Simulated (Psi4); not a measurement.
**IF (iodine monofluoride) at revPBE/def2-TZVP (core potential)**

Aim: the vertical singlet–triplet gap of IF (iodine monofluoride) at revPBE/def2-TZVP (core potential), from 2 runs. 

The results are computed with Psi4 1.11.

20 further runs of the same task are left out: 20 that didn't finish.

### 1 The molecule

The species is IF (2 atoms), meant as a singlet with charge 0. As SMILES, `FI`. Geometry: the measured bond length.

Bond lengths: F1–I2 1.910 Å.

### 2 Energy and gradient at revPBE/def2-TZVP (core potential)

The input, input.json:

```json
{
 "schema_name": "qcschema_input",
 "schema_version": 1,
 "molecule": {
  "schema_name": "qcschema_molecule",
  "schema_version": 2,
  "symbols": ["F", "I"],
  "geometry": [0.0, 0.0, 0.0, 0.0, 0.0, 3.60892147],
  "molecular_charge": 0,
  "molecular_multiplicity": 1,
  "fix_symmetry": "c1",
  "fix_com": true,
  "fix_orientation": true
 },
 "driver": "gradient",
 "model": {
  "method": "revpbe",
  "basis": "def2-TZVP"
 },
 "keywords": {
  "reference": "rks",
  "puream": true,
  "e_convergence": 1e-09,
  "d_convergence": 1e-08,
  "scf_type": "pk",
  "dft_radial_points": 99,
  "dft_spherical_points": 590,
  "scf_properties": ["LOWDIN_CHARGES", "MAYER_INDICES", "MULLIKEN_CHARGES"]
 }
}
```

Command:

```sh
$ psi4 --qcschema input.json -n 1 --memory 1600MB
```

stdout:

```text
[...]
    !!!  WARNING: ECP capability is in beta. Please check occupations closely.  !!!
[...]
  Running in c1 symmetry.
[...]
  Nuclear repulsion =   62.345496257085365
[...]
  Multiplicity = 1
[...]
  Nalpha       = 17
  Nbeta        = 17
[...]
    Number of basis functions: 81
[...]
   @RKS iter   1:  -397.35261078898515   -2.04636e+00   9.59399e-03 ADIIS/DIIS
[...]
   @RKS iter  11:  -397.56966834152786   -2.84217e-13   1.49230e-09 DIIS
[...]
    Orbital Energies [Eh]
    ---------------------
    Doubly Occupied:
       1A    -24.278256     2A     -6.663300     3A     -4.738453
       4A     -4.715236     5A     -4.715236     6A     -1.872870
       7A     -1.865753     8A     -1.865753     9A     -1.847057
      10A     -1.847057    11A     -1.083828    12A     -0.660369
      13A     -0.432116    14A     -0.378943    15A     -0.378943
      16A     -0.247317    17A     -0.247317
[...]
  @RKS Final Energy:  -397.56966834152786
   => Energetics <=
    Nuclear Repulsion Energy =             62.3454962570853652
    One-Electron Energy =                -781.1128504454266022
    Two-Electron Energy =                 353.8773698409875124
    DFT Exchange-Correlation Energy =     -32.6796839941741695
    Empirical Dispersion Energy =           0.0000000000000000
    VV10 Nonlocal Energy =                  0.0000000000000000
    Total Energy =                       -397.5696683415278585
[...]
 Multipole Moments:
 ------------------------------------------------------------------------------------
     Multipole            Electronic (a.u.)      Nuclear  (a.u.)        Total (a.u.)
 ------------------------------------------------------------------------------------
 L = 1.  Multiply by 2.5417464519 to convert [e a0] to [Debye]
 Dipole X            :         -0.0000000            0.0000000           -0.0000000
 Dipole Y            :         -0.0000000            0.0000000           -0.0000000
 Dipole Z            :        -89.5389986           90.2230367            0.6840382
 Magnitude           :                                                    0.6840382
[...]
  Mulliken Charges: (a.u.)
   Center  Symbol    Alpha    Beta     Spin     Total
       1     F     4.65601  4.65601  0.00000 -0.31202
       2     I    12.34399 12.34399  0.00000  0.31202
   Total alpha = 17.00000, Total beta = 17.00000, Total charge =  0.00000
  Lowdin Charges: (a.u.)
   Center  Symbol    Alpha    Beta     Spin     Total
       1     F     4.64706  4.64706  0.00000 -0.29413
       2     I    12.35294 12.35294  0.00000  0.29413
  Total alpha = 17.00000, Total beta = 17.00000, Total charge = -0.00000
[...]
  -Total Gradient:
     Atom            X                  Y                   Z
    ------   -----------------  -----------------  -----------------
       1        0.000000000084     0.000000000448     0.015463448111
       2       -0.000000000084    -0.000000000449    -0.015446793044
[...]
```

The result, in JSON:

```text
{
 "driver": "gradient",
 "model": {
  "method": "revpbe",
  "basis": "def2-TZVP"
 },
 "success": true,
 "return_result": [8.419107928724576e-11, 4.4841042204317056e-10, 0.01546344811111594, -8.399986803127107e-11, -4.4862363666085305e-10, -0.015446793044000429],
 "properties": {
  "calcinfo_nbasis": 81,
  "calcinfo_nmo": 81,
  "calcinfo_nalpha": 17,
  "calcinfo_nbeta": 17,
  "calcinfo_natom": 2,
  "nuclear_repulsion_energy": 62.345496257085365,
  "return_energy": -397.56966834152786,
  "return_gradient": [8.419107928724576e-11, 4.4841042204317056e-10, 0.01546344811111594, -8.399986803127107e-11, -4.4862363666085305e-10, -0.015446793044000429],
  "scf_one_electron_energy": -781.1128504454266,
  "scf_two_electron_energy": 353.8773698409875,
  "scf_xc_energy": -32.67968399417417,
  "scf_dipole_moment": [-4.665437834251615e-09, -2.6109354750254198e-08, 0.6840381560210034],
  "scf_total_energy": -397.56966834152786,
  "scf_total_gradient": [8.419107928724576e-11, 4.4841042204317056e-10, 0.01546344811111594, -8.399986803127107e-11, -4.4862363666085305e-10, -0.015446793044000429],
  "scf_iterations": 11
 }
}
```

It took 5.7 s on 1 thread of AMD EPYC 9R45 (Zen 5), shared host; peak memory 0.5 GiB.

### 3 The triplet: a single-point energy at U-revPBE/def2-TZVP (core potential)

The input, fi.inp:

```
memory 1.6 GB

molecule geom {
  0 3
  F
  I 1 R2

  R2 = 1.909759
  symmetry c1
  no_reorient
  no_com
}

set globals {
  reference            uks
  puream               true
  e_convergence        1e-09
  d_convergence        1e-08
  scf_type             pk
  dft_radial_points    99
  dft_spherical_points 590
  maxiter              100
}

result, w = energy('revpbe/def2-TZVP', return_wfn=True)
oeprop(w, 'MAYER_INDICES', 'WIBERG_LOWDIN_INDICES', 'DIPOLE')
```

Command:

```sh
$ psi4 -n 1 fi.inp fi.out
```

fi.out:

```text
[...]
    !!!  WARNING: ECP capability is in beta. Please check occupations closely.  !!!
[...]
  Running in c1 symmetry.
[...]
  Nuclear repulsion =   62.345496159855777
[...]
  Multiplicity = 3
[...]
  Nalpha       = 18
  Nbeta        = 16
[...]
    Number of basis functions: 81
[...]
   @UKS iter   1:  -397.25607880564758   -1.94983e+00   9.86910e-03 DIIS/ADIIS
[...]
   @UKS iter  16:  -397.49707246102230   -3.97904e-13   1.19701e-09 DIIS
[...]
   @S^2 Observed:                2.002836612E+00
[...]
    Orbital Energies [Eh]
    ---------------------
    Alpha Occupied:
       1A    -24.253899     2A     -6.674101     3A     -4.740759
       4A     -4.737340     5A     -4.723643     6A     -1.881147
       7A     -1.880231     8A     -1.869029     9A     -1.866017
      10A     -1.863298    11A     -1.075630    12A     -0.684141
      13A     -0.430426    14A     -0.389723    15A     -0.369617
      16A     -0.291310    17A     -0.258601    18A     -0.175422
    Alpha Virtual:
      19A      0.119939    20A      0.134293    21A      0.138405
      22A      0.142002    23A      0.142138    24A      0.167771
      25A      0.188405    26A      0.210276    27A      0.269037
[...]
  @UKS Final Energy:  -397.49707246102230
   => Energetics <=
    Nuclear Repulsion Energy =             62.3454961598557773
    One-Electron Energy =                -780.9999605772687801
    Two-Electron Energy =                 353.8589244942344862
    DFT Exchange-Correlation Energy =     -32.7015325378437893
    Empirical Dispersion Energy =           0.0000000000000000
    VV10 Nonlocal Energy =                  0.0000000000000000
    Total Energy =                       -397.4970724610222987
[...]
 Multipole Moments:
 ------------------------------------------------------------------------------------
     Multipole            Electronic (a.u.)      Nuclear  (a.u.)        Total (a.u.)
 ------------------------------------------------------------------------------------
 L = 1.  Multiply by 2.5417464519 to convert [e a0] to [Debye]
 Dipole X            :          0.0000000            0.0000000            0.0000000
 Dipole Y            :         -0.0000000            0.0000000           -0.0000000
 Dipole Z            :         17.1194509          -16.5027648            0.6166861
 Magnitude           :                                                    0.6166861
[...]
```

It took 5.7 s on 1 thread of AMD EPYC 9R45 (Zen 5), shared host; peak memory 0.5 GiB.

### 4 What came out

At revPBE/def2-TZVP (core potential):

```
                                        quantity          value
                           singlet: total energy  -397.56967 Eh
                          singlet: dipole moment         1.74 D
                            singlet: HOMO energy       -6.73 eV
                            singlet: LUMO energy       -4.39 eV
                          singlet: HOMO–LUMO gap        2.34 eV
               singlet: largest force on an atom     0.795 eV/Å
                           triplet: total energy  -397.49707 Eh
                          triplet: dipole moment         1.57 D
     triplet: HOMO energy (highest over α and β)       -4.77 eV
                                   triplet: ⟨S²⟩          2.003
vertical energy of the triplet above the singlet       1.975 eV
```

At this shape the triplet lies 1.98 eV (191 kJ/mol) above the singlet. The largest force (singlet) is 0.80 eV/Å: the shape isn't a stationary point for this species at this level.
